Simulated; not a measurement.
# C2H2Se: atomisation energy in Python

The task is an atomisation energy, for C2H2Se.

Computed with an electronic-structure code, driven from Python. Level of theory: MP2/def2-SVPD.

## 1. Starting point

Bond lengths: C1–C2 1.444 Å, C1–Se3 1.719 Å, C2–Se3 1.799 Å, C1–H4 1.067 Å, C2–H5 1.081 Å. Angles: C1–C2–Se3 62.9°, C1–C2–H5 149.5°, Se3–C2–H5 147.6°, C2–C1–Se3 68.7°, C2–C1–H4 141.8°, Se3–C1–H4 149.5°, C1–Se3–C2 48.4°.

No structure file is read: the coordinates are typed or built in the script.

## 2. Script

tae.py reads:

```python
from collections import Counter

import dft as az


def energy_of(molecule, charge=0, unpaired=0):
    calc = molecule.calculation().basis(gaussian="def2-SVPD").correlation("MP2")
    if charge:
        calc = calc.charge(charge)
    if unpaired:
        calc = calc.spin("collinear", total=unpaired)
    return calc.run(threads=1, pin="off").report["free_energy_ev"]


def main() -> None:
    geometry_ang = [
        ("C", [-0.5101, -0.433, -0.2931]),
        ("C", [0.4485, 0.5218, 0.2123]),
        ("Se", [0.6914, -1.2023, 0.6651]),
        ("H", [-1.3922, -0.499, -0.8892]),
        ("H", [0.8123, 1.5388, 0.2636]),
    ]
    mol = az.Crystal.molecule()
    for symbol, xyz in geometry_ang:
        mol = mol.atom(symbol, xyz)

    unpaired = {"C": 2, "Se": 2, "H": 1}
    counts = Counter(site.symbol for site in mol.cartesian_sites)
    atom_energy = {s: energy_of(az.Crystal.molecule().atom(s, (0, 0, 0)), 0, unpaired[s]) for s in counts}
    whole = energy_of(mol, 0, 0)
    for s, e in atom_energy.items():
        print(f"{s:2s} x{counts[s]}  {e:14.5f} eV")
    print(f"C2H2Se: {whole:.5f} eV")
    split = sum(counts[s] * e for s, e in atom_energy.items()) - whole
    print(f"atomisation energy (no zero-point term): {23.060548 * split:.1f} kcal/mol, {split / sum(counts.values()):.3f} eV an atom")


if __name__ == "__main__":
    main()
```

## 3. The calls as engine input

The package turns the script's settings into the engine's input (first run):

```yaml
crystal:
  periodic: [false, false, false]
  atoms:
    - { symbol: C, position_ang: [0.0, 0.0, 0.0] }
basis:
  gaussian:
    orbitals: def2-SVPD
magnetization:
  spin_polarized: true
  initial_magnetization: 2.0
correlation:
  method: mp2
```

## 4. The run

The run is started by

```console
$ python tae.py
```

The log of the run:

```text
C  x2     -1025.86273 eV
Se x1    -65299.84198 eV
H  x2       -13.58606 eV
C2H2Se: -67395.29607 eV
atomisation energy (no zero-point term): 381.8 kcal/mol, 3.311 eV an atom
```

It took 3.1 s on 1 thread of Arm Neoverse V1, shared host; peak memory 0.26 GiB.

## 5. Inputs of later runs

The engine's inputs for the other runs:

Run 2, against run 1:

```diff
@@ -4 +4 @@
-    - { symbol: C, position_ang: [0.0, 0.0, 0.0] }
+    - { symbol: Se, position_ang: [0.0, 0.0, 0.0] }
```

Run 3, against run 1:

```diff
@@ -4 +4 @@
-    - { symbol: C, position_ang: [0.0, 0.0, 0.0] }
+    - { symbol: H, position_ang: [0.0, 0.0, 0.0] }
@@ -10 +10 @@
-  initial_magnetization: 2.0
+  initial_magnetization: 1.0
```

Run 4, against run 1:

```diff
@@ -4 +4,5 @@
-    - { symbol: C, position_ang: [0.0, 0.0, 0.0] }
+    - { symbol: C, position_ang: [-0.5101, -0.433, -0.2931] }
+    - { symbol: C, position_ang: [0.4485, 0.5218, 0.2123] }
+    - { symbol: Se, position_ang: [0.6914, -1.2023, 0.6651] }
+    - { symbol: H, position_ang: [-1.3922, -0.499, -0.8892] }
+    - { symbol: H, position_ang: [0.8123, 1.5388, 0.2636] }
@@ -8,3 +11,0 @@
-magnetization:
-  spin_polarized: true
-  initial_magnetization: 2.0
```

## 6. The runs side by side

From the records of these 4 runs:

```tsv
run	system	unpaired or total moment	energy (eV)	<S²>	iterations in all	CPU time (s)
1	C	2	-1025.8627	2.01	34	0.05
2	Se	2	-65299.8420	2.01	31	0.32
3	H	1	-13.5861	0.75	8	0.01
4	C2H2Se	not set	-67395.2961	0.00	24	2.2
```

Totals carry meaning only in balanced differences at one level of theory.

## 7. Summary of results

| quantity | value |
| --- | --- |
| atomisation energy, no zero point | 381.8 kcal/mol |
| runs compared | 4 |

Zero-point motion and spin-orbit terms of the atoms are left out, and both would lower it. 381.8 kcal/mol from the electronic energies, without the zero-point term. What to keep in mind:
- The geometry is a force-field or estimated start, not a minimum of this method, and the basis set is short of its limit. All parts are taken at fixed geometry, without zero-point energy.
- In double-zeta sets correlated atomisation energies come out some 10 to 15 % low.
- The spin-orbit lowering of heavy atoms is left out.
